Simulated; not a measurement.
**Ge4As: a trial structure relaxed**

Where does this trial cell of Ge4As go when cell and atoms are let free?

Method: DFT PBE, scalar-relativistic, plane waves, PAW.

## Step 1: The starting structure

The structure is cubic, space group Im-3m (No. 229). The conventional cell has a = 5.773 Å, b = 5.773 Å, c = 5.773 Å, α = 90.00°, β = 90.00°, γ = 90.00°. Around Ge (site symmetry -3m) lie 2 As at 2.50 Å. As (site symmetry m-3m) has 8 Ge at 2.50 Å as nearest neighbours.

As a file:

```xyz
5
Lattice="-2.8867 2.8867 2.8867 2.8867 -2.8867 2.8867 2.8867 2.8867 -2.8867" Properties=species:S:1:pos:R:3 pbc="T T T"
Ge    1.4434    1.4434    1.4434
Ge   -1.4434    1.4434    1.4434
Ge    1.4434    1.4434   -1.4434
Ge    1.4434   -1.4434    1.4434
As    0.0000    0.0000    0.0000
```

A structure generator made this guess: species swapped into a database cell of Hg4Pt (Im-3m, No. 229), with Ge on the Hg sites and As on the Pt sites. Its size is a rough estimate.

## Step 2: A first look at the guess

File input.yaml:

```yaml
crystal:
  lattice:
    - [-2.88670959, 2.88670959, 2.88670959]
    - [2.88670959, -2.88670959, 2.88670959]
    - [2.88670959, 2.88670959, -2.88670959]
  atoms:
    - { symbol: Ge, position: [0.5, 0.5, 0.5] }
    - { symbol: Ge, position: [0.5, 0.0, 0.0] }
    - { symbol: Ge, position: [0.0, 0.0, 0.5] }
    - { symbol: Ge, position: [0.0, 0.5, 0.0] }
    - { symbol: As, position: [0.0, 0.0, 0.0] }
basis:
  ecutwfc: 420
kpoints:
  mp_grid: { grid: [4, 4, 4] }
hamiltonian:
  xc: pbe
scf:
  occupations: { method: gaussian, width: 0.1 }
  lower_state_search: "off"
output:
  forces: true
  stress: true
  eigenvalues: true
```

On the command line:

```sh
$ dft run input.yaml --threads 1 --pin off --max-ram 2560MiB --backend cpu --events-out ev --progress --plain --runs-dir out
```

Output, shortened:

```text
Warning: RAYON_NUM_THREADS=1 ignored (pool sized by the plan → 1); use --threads N
[...]
Pseudopotentials: kind: paw
Pseudopotential: Ge, paw, valence charge 14, recommended cutoff 420 eV (normal), Ge.paw
Pseudopotential: As, paw, valence charge 15, recommended cutoff 420 eV (normal), As.paw
Functional definition: PBE
[...]
Crystal: 5 atoms, lattice volume = 96.221 Å³
Basis set: ecut = 420 eV, 1865 PW (Γ), exchange–correlation on 72×72×72 points (8 copies of the dense FFT grid, shifted against one another)
Bands: 43, of which v1, the nominal top of the filled ones, is band 36 counted from 1 (35 counted from 0)
Symmetry: 48 space group operations
Space group: Im-3m (ITA 229), of the structure as read, at distance tolerance 4.6e-5 Å
k-points: 8 of 64
[...]
SCF iter   1: F=—  HF=-22032.107315 eV  |F-HF|=—  |Δ(HF+E_count)|=         —  Δρ=2.52e-3  dr2=9.67e-3  ethr=1.77e-3  ⟨swp⟩=6.4  Hψ=1252  notcnv=0
[...]
SCF iter   6: F=-22032.104283 eV  HF=-22032.104283 eV  |F-HF|=1.16e-8  |Δ(HF+E_count)|=   4.34e-7  Δρ=1.10e-5  dr2=4.99e-8  ethr=1.41e-10  ⟨swp⟩=5.4  Hψ=1515  notcnv=0
[...]
SCF converged after 6 iterations
Free energy (F): -22032.104283 eV
[...]
E sigma→0 (E₀):  -22032.092229 eV
Entropy (-TS):   -0.024109 eV (-4.822 meV/atom)
Fermi energy:    11.209084 eV
[...]
--- Forces (eV/Å), atoms counted from 1 ---
  atom   1  Ge     0.00000000     0.00000000     0.00000000
  atom   2  Ge     0.00000000    -0.00000000    -0.00000000
  atom   3  Ge     0.00000000     0.00000000    -0.00000000
  atom   4  Ge     0.00000000    -0.00000000     0.00000000
  atom   5  As    -0.00000000     0.00000000    -0.00000000
[...]
--- Stress (GPa, compression-positive) ---
       15.880656       0.000000      -0.000000
        0.000000      15.880656       0.000000
        0.000000      -0.000000      15.880656
  P = ⅓ Tr σ = 15.8807 GPa (158.807 kbar)
--- Band table (eV; the first three rows and the last of 8) ---
[...]
```

Run time: 2.2 s. Hardware: 1 thread of Intel Xeon Platinum 8259CL at 2.50GHz (Skylake/Cascade Lake), shared host; peak memory 0.42 GiB.

Read-out: pressure 15.9 GPa, largest force 0.00 eV/Å, gap on this mesh none (metal). A cheap, loose relaxation comes first.

## Step 3: Coarse relaxation

input.yaml: that of step 2 with these lines changed.

```diff
@@ -24 +24,6 @@
   eigenvalues: true
+relax:
+  adjacent_minimum: "off"
+  f_tol: 0.04
+  max_steps: 70
+  cell: { stress_tol: 0.4 }
```

On the command line:

```sh
$ dft run input.yaml --threads 1 --pin off --max-ram 2560MiB --backend cpu --events-out ev --progress --plain --runs-dir out
```

Output:

```text
Warning: RAYON_NUM_THREADS=1 ignored (pool sized by the plan → 1); use --threads N
Engine: dft, x86_64-unknown-linux-gnu
Pseudopotentials: kind: paw
Pseudopotential: Ge, paw, valence charge 14, recommended cutoff 420 eV (normal), Ge.paw
Pseudopotential: As, paw, valence charge 15, recommended cutoff 420 eV (normal), As.paw
Functional definition: PBE
  parameter kappa = 0.804
  parameter beta = 0.06672455060314922
  exchange = pbe_x(kappa = kappa, mu = beta*pi^2/3)
  correlation = pbe_c(beta = beta)
Crystal: 5 atoms, lattice volume = 96.221 Å³
Basis set: ecut = 420 eV, 1865 PW (Γ), exchange–correlation on 72×72×72 points (8 copies of the dense FFT grid, shifted against one another)
Bands: 43, of which v1, the nominal top of the filled ones, is band 36 counted from 1 (35 counted from 0)
Symmetry: 48 space group operations
Space group: Im-3m (ITA 229), of the structure as read, at distance tolerance 4.6e-5 Å
k-points: 8 of 64
Non-local potential: Ge, projectors of the file, l = 0: 2, l = 1: 2, l = 2: 3, l = 3: 1
Non-local potential: As, projectors of the file, l = 0: 2, l = 1: 2, l = 2: 3, l = 3: 1
PAW form: soft (Blöchl's): semilocal exchange-correlation on the pseudo side does not see the compensation charge
PAW one-centre angular grid: Ge, 590 points (default); XC on 64 Gauss nodes
PAW one-centre angular grid: As, 590 points (default); XC on 64 Gauss nodes
Initial density: superposition of atomic densities (neutral atoms: chi_scale 0, normalization atom), corrected by the library's trained network
Initial wavefunctions: pseudopotential atomic-orbital guess
Functional: x = pbe(κ = 0.804, μ = 0.2195149727645171), c = pbe(β = 0.06672455060314922)
SCF iter   1: F=—  HF=-22032.107315 eV  |F-HF|=—  |Δ(HF+E_count)|=         —  Δρ=2.52e-3  dr2=9.67e-3  ethr=1.77e-3  ⟨swp⟩=6.4  Hψ=1252  notcnv=0
preconditioner: auto → LDOS  [insulator: Δε(μ)=0.168 eV  Ē_g=21.448 eV  σ=0.100 eV  W_gap=0.53  n_scr=18 (ndim 8)  ℏωp=29.6 eV  f_vac=0.011  D(μ)=4.92/eV (n_scr^D=42)  ε∞_Penn≈2.9  β→1.0]
SCF iter   2: F=—  HF=-22032.105598 eV  |F-HF|=—  |Δ(HF+E_count)|=   1.72e-3  Δρ=1.62e-3  dr2=2.98e-3  ethr=1.36e-5  ⟨swp⟩=2.0  Hψ=632  notcnv=0  defer=1
preconditioner: auto → Resta (q_TF=auto, 2.594 Å⁻¹)  ε∞=2.9  [insulator: Δε(μ)=0.183 eV  Ē_g=21.413 eV  σ=0.100 eV  W_gap=0.55  n_scr=18 (ndim 8)  ℏωp=29.6 eV  f_vac=0.010  D(μ)=4.85/eV (n_scr^D=42)  ε∞_Penn≈2.9  β→0.5]
SCF iter   3: F=—  HF=-22032.104586 eV  |F-HF|=—  |Δ(HF+E_count)|=   1.01e-3  Δρ=4.45e-4  dr2=2.92e-4  ethr=4.20e-6  ⟨swp⟩=2.0  Hψ=615  notcnv=0  defer=1
SCF iter   4: F=—  HF=-22032.104294 eV  |F-HF|=—  |Δ(HF+E_count)|=   2.93e-4  Δρ=1.70e-4  dr2=1.47e-5  ethr=4.11e-7  ⟨swp⟩=2.0  Hψ=612  notcnv=0  defer=1
SCF iter   5: F=—  HF=-22032.104283 eV  |F-HF|=—  |Δ(HF+E_count)|=   1.06e-5  Δρ=5.80e-5  dr2=1.23e-6  ethr=2.08e-8  ⟨swp⟩=2.0  Hψ=611  notcnv=0  defer=1
SCF iter   6: F=-22032.104283 eV  HF=-22032.104283 eV  |F-HF|=1.17e-8  |Δ(HF+E_count)|=   4.34e-7  Δρ=1.10e-5  dr2=4.99e-8  ethr=1.41e-10  ⟨swp⟩=6.9  Hψ=1662  notcnv=0
SCF 1 converged in 6 iterations: F = -22032.104283 eV  dr2 = 4.99e-8
relax step   1: F+E_penalty+E_count = -22032.10428343 eV  Δ(F+E_penalty+E_count) = +0.000e0 eV  max|allowed force component| = 1.168e-29 eV/Å  Δτ_max = 0.0000 Å  P = +15.881 GPa  Ω = 96.221 Å³  (6 SCF iters, dr2 threshold 1.00e-7 eV, accepted)
Crystal: 5 atoms, lattice volume = 110.990 Å³
Basis set: ecut = 420 eV, 2171 PW (Γ), exchange–correlation on 72×72×72 points (8 copies of the dense FFT grid, shifted against one another)
Initial density: handed on by an earlier stage of this run
Initial wavefunctions: those handed on with the density
iter 1 solved again at ethr=3.91e-5 eV; its pass at ethr=3.10e-3 eV (dr2=2.78e-2 eV) is discarded
SCF iter   1: F=—  HF=-22032.938579 eV  |F-HF|=—  |Δ(HF+E_count)|=         —  Δρ=4.39e-3  dr2=2.77e-2  ethr=3.91e-5  ⟨swp⟩=1.9  Hψ=1850  notcnv=0
preconditioner: auto → LDOS  [insulator: Δε(μ)=0.167 eV  Ē_g=20.933 eV  σ=0.100 eV  W_gap=0.67  n_scr=18 (ndim 8)  ℏωp=27.5 eV  f_vac=0.031  D(μ)=4.24/eV (n_scr^D=42)  ε∞_Penn≈2.7  β→1.0]
SCF iter   2: F=—  HF=-22032.939927 eV  |F-HF|=—  |Δ(HF+E_count)|=   1.35e-3  Δρ=1.17e-3  dr2=2.98e-3  ethr=3.90e-5  ⟨swp⟩=2.0  Hψ=562  notcnv=0
SCF iter   3: F=—  HF=-22032.940077 eV  |F-HF|=—  |Δ(HF+E_count)|=   1.49e-4  Δρ=3.05e-4  dr2=8.93e-5  ethr=4.20e-6  ⟨swp⟩=2.0  Hψ=623  notcnv=0
SCF iter   4: F=—  HF=-22032.939852 eV  |F-HF|=—  |Δ(HF+E_count)|=   2.24e-4  Δρ=1.60e-4  dr2=5.33e-5  ethr=1.26e-7  ⟨swp⟩=3.0  Hψ=663  notcnv=0
SCF iter   5: F=—  HF=-22032.939867 eV  |F-HF|=—  |Δ(HF+E_count)|=   1.46e-5  Δρ=3.90e-5  dr2=2.04e-6  ethr=7.50e-8  ⟨swp⟩=2.0  Hψ=625  notcnv=0
SCF iter   6: F=-22032.939867 eV  HF=-22032.939868 eV  |F-HF|=1.95e-7  |Δ(HF+E_count)|=   5.87e-7  Δρ=1.08e-5  dr2=1.47e-7  ethr=7.04e-10  ⟨swp⟩=7.5  Hψ=1705  notcnv=0
the search or the solves at the SCF's close seem to have found levels that the self-consistency loop had missed (the run counts 1). By its estimate they hold under 1e-12 electrons; where the run keeps them, the occupations were computed again with them
SCF 2 converged in 6 iterations: F = -22032.939867 eV  dr2 = 1.47e-7
relax step   2: F+E_penalty+E_count = -22032.93986743 eV  Δ(F+E_penalty+E_count) = -8.356e-1 eV  max|allowed force component| = 2.230e-29 eV/Å  Δτ_max = 0.0000 Å  P = +3.560 GPa  Ω = 110.990 Å³  energy of the carried Pulay correction = -2.990e-3 eV  (6 SCF iters, dr2 threshold 5.00e-7 eV, accepted)
Crystal: 5 atoms, lattice volume = 116.133 Å³
Basis set: ecut = 420 eV, 2243 PW (Γ), exchange–correlation on 72×72×72 points (8 copies of the dense FFT grid, shifted against one another)
iter 1 solved again at ethr=1.58e-6 eV; its pass at ethr=3.10e-3 eV (dr2=1.12e-3 eV) is discarded
SCF iter   1: F=—  HF=-22033.006463 eV  |F-HF|=—  |Δ(HF+E_count)|=         —  Δρ=9.73e-4  dr2=1.16e-3  ethr=1.58e-6  ⟨swp⟩=2.0  Hψ=1855  notcnv=0
preconditioner: auto → LDOS  [insulator: Δε(μ)=0.126 eV  Ē_g=20.788 eV  σ=0.100 eV  W_gap=0.59  n_scr=42 (ndim 8)  ℏωp=26.9 eV  f_vac=0.026  D(μ)=5.17/eV (n_scr^D=42)  ε∞_Penn≈2.7  β→1.0]
SCF iter   2: F=—  HF=-22033.006734 eV  |F-HF|=—  |Δ(HF+E_count)|=   2.71e-4  Δρ=2.71e-4  dr2=1.41e-4  ethr=1.58e-6  ⟨swp⟩=2.0  Hψ=616  notcnv=0
SCF iter   3: F=—  HF=-22033.006783 eV  |F-HF|=—  |Δ(HF+E_count)|=   4.92e-5  Δρ=1.61e-4  dr2=2.37e-5  ethr=1.98e-7  ⟨swp⟩=2.0  Hψ=619  notcnv=0
SCF iter   4: F=—  HF=-22033.006754 eV  |F-HF|=—  |Δ(HF+E_count)|=   2.94e-5  Δρ=5.50e-5  dr2=3.00e-6  ethr=3.34e-8  ⟨swp⟩=2.0  Hψ=626  notcnv=0
SCF iter   5: F=-22033.006754 eV  HF=-22033.006754 eV  |F-HF|=1.18e-7  |Δ(HF+E_count)|=   2.54e-7  Δρ=1.10e-5  dr2=2.22e-7  ethr=7.04e-10  ⟨swp⟩=5.5  Hψ=1470  notcnv=0
SCF 3 converged in 5 iterations: F = -22033.006754 eV  dr2 = 2.22e-7
relax step   3: F+E_penalty+E_count = -22033.00675370 eV  Δ(F+E_penalty+E_count) = -6.689e-2 eV  max|allowed force component| = 4.249e-29 eV/Å  Δτ_max = 0.0000 Å  P = +0.762 GPa  Ω = 116.133 Å³  energy of the carried Pulay correction = -3.934e-3 eV  (5 SCF iters, dr2 threshold 5.00e-7 eV, accepted)
Crystal: 5 atoms, lattice volume = 117.618 Å³
Basis set: ecut = 420 eV, 2315 PW (Γ), exchange–correlation on 72×72×72 points (8 copies of the dense FFT grid, shifted against one another)
iter 1 solved again at ethr=1.10e-7 eV; its pass at ethr=3.10e-3 eV (dr2=7.84e-5 eV) is discarded
SCF iter   1: F=—  HF=-22033.010231 eV  |F-HF|=—  |Δ(HF+E_count)|=         —  Δρ=2.45e-4  dr2=6.51e-5  ethr=1.10e-7  ⟨swp⟩=3.0  Hψ=1802  notcnv=0
preconditioner: auto → LDOS  [insulator: Δε(μ)=0.113 eV  Ē_g=20.751 eV  σ=0.100 eV  W_gap=0.55  n_scr=42 (ndim 8)  ℏωp=26.7 eV  f_vac=0.026  D(μ)=5.55/eV (n_scr^D=54)  ε∞_Penn≈2.7  β→1.0]
SCF iter   2: F=—  HF=-22033.010248 eV  |F-HF|=—  |Δ(HF+E_count)|=   1.68e-5  Δρ=7.19e-5  dr2=7.00e-6  ethr=9.17e-8  ⟨swp⟩=2.0  Hψ=618  notcnv=0
SCF iter   3: F=—  HF=-22033.010252 eV  |F-HF|=—  |Δ(HF+E_count)|=   3.68e-6  Δρ=5.60e-5  dr2=2.99e-6  ethr=9.85e-9  ⟨swp⟩=2.0  Hψ=626  notcnv=0
SCF iter   4: F=-22033.010249 eV  HF=-22033.010249 eV  |F-HF|=5.35e-8  |Δ(HF+E_count)|=   2.68e-6  Δρ=1.35e-5  dr2=2.24e-7  ethr=7.04e-10  ⟨swp⟩=3.1  Hψ=1558  notcnv=0
SCF 4 converged in 4 iterations: F = -22033.010249 eV  dr2 = 2.24e-7
relax step   4: F+E_penalty+E_count = -22033.01024902 eV  Δ(F+E_penalty+E_count) = -3.495e-3 eV  max|allowed force component| = 1.584e-29 eV/Å  Δτ_max = 0.0000 Å  P = +0.056 GPa  Ω = 117.618 Å³  energy of the carried Pulay correction = -4.199e-3 eV  (4 SCF iters, dr2 threshold 5.00e-7 eV, accepted)
Initial wavefunctions: pseudopotential atomic-orbital guess (no wavefunctions were taken with the density)
iter 1 solved again at ethr=1.31e-6 eV; its pass at ethr=3.10e-3 eV (dr2=9.31e-4 eV) is discarded
SCF iter   1: F=—  HF=-22032.875202 eV  |F-HF|=—  |Δ(HF+E_count)|=         —  Δρ=3.54e-3  dr2=8.54e-4  ethr=1.31e-6  ⟨swp⟩=2.1  Hψ=1848  notcnv=0
preconditioner: auto → LDOS  [insulator: Δε(μ)=0.109 eV  Ē_g=20.762 eV  σ=0.100 eV  W_gap=0.54  n_scr=42 (ndim 8)  ℏωp=26.7 eV  f_vac=0.026  D(μ)=5.76/eV (n_scr^D=54)  ε∞_Penn≈2.7  β→1.0]
SCF iter   2: F=—  HF=-22033.022632 eV  |F-HF|=—  |Δ(HF+E_count)|=   1.47e-1  Δρ=3.18e-4  dr2=2.55e-4  ethr=1.20e-6  ⟨swp⟩=2.8  Hψ=627  notcnv=0
SCF iter   3: F=—  HF=-22033.022261 eV  |F-HF|=—  |Δ(HF+E_count)|=   3.71e-4  Δρ=2.33e-4  dr2=6.63e-5  ethr=3.59e-7  ⟨swp⟩=2.0  Hψ=586  notcnv=0
SCF iter   4: F=—  HF=-22033.022427 eV  |F-HF|=—  |Δ(HF+E_count)|=   1.66e-4  Δρ=1.46e-4  dr2=3.30e-5  ethr=9.34e-8  ⟨swp⟩=2.0  Hψ=549  notcnv=0
SCF iter   5: F=—  HF=-22033.022566 eV  |F-HF|=—  |Δ(HF+E_count)|=   1.39e-4  Δρ=1.22e-5  dr2=6.95e-8  ethr=4.64e-8  ⟨swp⟩=3.0  Hψ=596  notcnv=0
SCF iter   6: F=—  HF=-22033.022567 eV  |F-HF|=—  |Δ(HF+E_count)|=   1.80e-6  Δρ=2.10e-6  dr2=3.62e-9  ethr=9.79e-11  ⟨swp⟩=2.0  Hψ=627  notcnv=0
SCF iter   7: F=-22033.022567 eV  HF=-22033.022567 eV  |F-HF|=2.41e-9  |Δ(HF+E_count)|=   4.86e-9  Δρ=1.03e-6  dr2=1.99e-9  ethr=4.51e-12  ⟨swp⟩=4.0  Hψ=1195  notcnv=0
the search or the solves at the SCF's close seem to have found levels that the self-consistency loop had missed (the run counts 1). By its estimate they hold under 1e-12 electrons; where the run keeps them, the occupations were computed again with them
SCF 5 converged in 7 iterations: F = -22033.022567 eV  dr2 = 1.99e-9
relax step   5: F+E_penalty+E_count = -22033.02256741 eV  Δ(F+E_penalty+E_count) = -1.232e-2 eV  max|allowed force component| = 1.788e-29 eV/Å  Δτ_max = 0.0000 Å  P = +0.281 GPa  Ω = 117.618 Å³  stress off target by 2.81e-1 GPa  SCF on the basis re-selected at this cell (its energy is not comparable with the rows above)  (7 SCF iters)
basis re-selected at this cell: Δ(F+E_penalty+E_count) = -1.232e-2 eV, ΔP = +0.225 GPa vs the last step (what re-selecting the basis moved, of the pressure what is left beyond the Pulay correction that the steps carried, after the strain that the cell walked since its last selection, with what the two solves' SCF thresholds leave and, on support functions, any second-order correction that the steps lacked; it is no measure of the basis error at this ecutwfc). This SCF's stress stands 2.81e-1 GPa from its target on what of the cell is left free (relax.cell.stress_tol is 4.00e-1 GPa) and its largest allowed force component is 1.79e-29 eV/Å (relax.f_tol is 4.00e-2 eV/Å): within both
SCF converged after 7 iterations
Free energy (F): -22033.022567 eV
Harris-Foulkes:  -22033.022567 eV  (|F-HF|=2.41e-9)
Internal energy: -22032.994821 eV  (E = F + TS)
E sigma→0 (E₀):  -22033.008694 eV
Entropy (-TS):   -0.027746 eV (-5.549 meV/atom)
Fermi energy:    8.270131 eV
--- Per-component energies (eV) ---
  E_band       = -874.277951
  E_kinetic    = 540.146624
  E_local      = -11629.370299  (includes V_loc(G=0)·N_el)
  E_nonlocal   = 987.858561
  E_hartree    = 5274.803879
  E_xc         = -378.993777
  E_vxc        = -333.628369  (∫ρ·V_xc dr)
  E_paw        = -9897.889050  (= ΣΔE_a)
  E_vpaw       = -988.892514  (= ΣTr[D̂ρ^β])
  E_aug_tail   = 0.001153  (compensation charges beyond the density's cutoff)
  E_ewald      = -6929.551912
  E_smearing   = -0.027746  (= −TS)
  E_closure    = 0.000000  (closes the sum)
  Σ components = -22033.022567   (vs F -22033.022567, Δ=0.00e0)
--- Forces (eV/Å), atoms counted from 1 ---
  atom   1  Ge     0.00000000    -0.00000000     0.00000000
  atom   2  Ge     0.00000000    -0.00000000     0.00000000
  atom   3  Ge     0.00000000    -0.00000000     0.00000000
  atom   4  Ge     0.00000000    -0.00000000    -0.00000000
  atom   5  As     0.00000000    -0.00000000    -0.00000000
  max |Σ_I F_I| component: 5.87e-28 eV/Å
--- Stress (GPa, compression-positive) ---
        0.281225       0.000000      -0.000000
       -0.000000       0.281225      -0.000000
        0.000000       0.000000       0.281225
  P = ⅓ Tr σ = 0.2812 GPa (2.812 kbar)
--- Band table (eV; the first three rows and the last of 8) ---
  k-point 0: bands = ["-27.8616", "-27.8616", "-27.8616", "-27.8525", "-27.8525", "-16.4774", "-16.4688", "-16.4688", "-16.4351", "-16.4351", "-16.4351", "-16.4268", "-16.4268", "-16.4247", "-16.4247", "-16.4247", "-16.4038", "-16.4038", "-16.4038", "-16.3874", "-16.3874", "-16.3874", "-16.3617", "-16.3617", "-16.3617", "-5.1603", "1.2181", "1.6973", "1.6973", "1.6973", "2.8798", "2.8798", "2.8798", "6.3021", "6.3021", "6.3021", "11.1464", "11.1464", "11.2834", "11.2834", "11.2834", "14.5830", "15.3967"]
  k-point 1: bands = ["-27.8616", "-27.8615", "-27.8614", "-27.8524", "-27.8524", "-16.4689", "-16.4632", "-16.4550", "-16.4401", "-16.4309", "-16.4308", "-16.4295", "-16.4232", "-16.4229", "-16.4221", "-16.4207", "-16.4085", "-16.4035", "-16.4031", "-16.3928", "-16.3890", "-16.3889", "-16.3766", "-16.3687", "-16.3685", "-4.8809", "-0.4334", "0.7576", "1.3740", "1.3994", "2.9486", "4.7265", "5.2882", "6.4318", "6.5476", "7.4831", "9.5679", "9.6162", "11.3891", "12.2857", "12.5182", "12.7523", "13.4417"]
  k-point 2: bands = ["-27.8616", "-27.8614", "-27.8611", "-27.8524", "-27.8524", "-16.4531", "-16.4526", "-16.4491", "-16.4451", "-16.4299", "-16.4263", "-16.4253", "-16.4245", "-16.4168", "-16.4167", "-16.4068", "-16.4066", "-16.4065", "-16.4064", "-16.4029", "-16.4018", "-16.3907", "-16.3904", "-16.3783", "-16.3776", "-4.4923", "-1.5538", "0.3065", "1.1591", "1.2747", "3.0076", "6.6028", "6.9829", "7.1866", "8.0053", "8.1990", "8.8882", "8.8916", "9.7598", "10.0056", "10.5704", "12.8413", "13.4739"]
  k-point 7: bands = ["-27.8611", "-27.8611", "-27.8611", "-27.8524", "-27.8524", "-16.4645", "-16.4645", "-16.4645", "-16.4520", "-16.4520", "-16.4520", "-16.4177", "-16.4177", "-16.4177", "-16.4110", "-16.4029", "-16.4029", "-16.4029", "-16.3979", "-16.3979", "-16.3979", "-16.3862", "-16.3862", "-16.3594", "-16.3594", "-3.9262", "-1.0871", "-1.0871", "-1.0871", "4.1415", "4.1756", "4.1756", "7.4346", "7.4346", "7.4346", "8.6149", "8.6149", "8.6149", "9.7801", "13.1558", "13.1558", "13.1558", "14.1368"]
--- Relaxed structure (4 steps of the walk, 4 accepted, 1 SCFs on fresh bases) ---
  F+E_penalty+E_count = -22033.02256741 eV   max|allowed force component| = 1.788e-29 eV/Å   (the final SCF, on the basis selected at the relaxed cell)
  cell:  # Å, volume = 117.6176 Å³
    - [-3.086531996397706, 3.086531996397706, 3.086531996397706]
    - [3.086531996397706, -3.086531996397706, 3.086531996397706]
    - [3.086531996397706, 3.086531996397706, -3.086531996397706]
  atoms:
    - { symbol: Ge, position: [0.5, 0.5, 0.5] }
    - { symbol: Ge, position: [0.5, 0.0, 0.0] }
    - { symbol: Ge, position: [0.0, 0.0, 0.5] }
    - { symbol: Ge, position: [0.0, 0.5, 0.0] }
    - { symbol: As, position: [-8.582881475029945e-36, 3.1899130340469515e-35, 3.12389086885137e-35] }
```

Wall time 14 s (1 thread of Intel Xeon Platinum 8259CL at 2.50GHz (Skylake/Cascade Lake), shared host); peak memory 0.45 GiB.

Relaxation path:

| step | energy from step 1 (eV/cell) | largest force component (eV/Å) | pressure (GPa) | volume (Å³) |
| --- | --- | --- | --- | --- |
| 1 | 0.0000 | 0.0000 | 15.88 | 96.22 |
| 2 | -0.8356 | 0.0000 | 3.56 | 110.99 |
| 3 | -0.9025 | 0.0000 | 0.76 | 116.13 |
| 4 | -0.9060 | 0.0000 | 0.06 | 117.62 |
| 5 | -0.9183 | 0.0000 | 0.28 | 117.62 |

Step 1 is the start. Step 5 repeats the geometry before it on a plane-wave basis chosen anew for that cell, so its energy need not be comparable with the rows above.

Lengths and angles in the start's conventional setting:

|  | before | after | change |
| --- | --- | --- | --- |
| a (Å) | 5.773 | 6.173 | +6.9 % |
| b (Å) | 5.773 | 6.173 | +6.9 % |
| c (Å) | 5.773 | 6.173 | +6.9 % |
| volume (Å³/atom) | 19.24 | 23.52 | +22.2 % |
| shortest distance (Å) | 2.500 | 2.673 | +6.9 % |
| space group (0.01 Å) | Im-3m | Im-3m | same |

Forces and stress were held to the start's 48 operations: a distortion of lower symmetry was not tested.

(Part 1 of 2 ends here.)
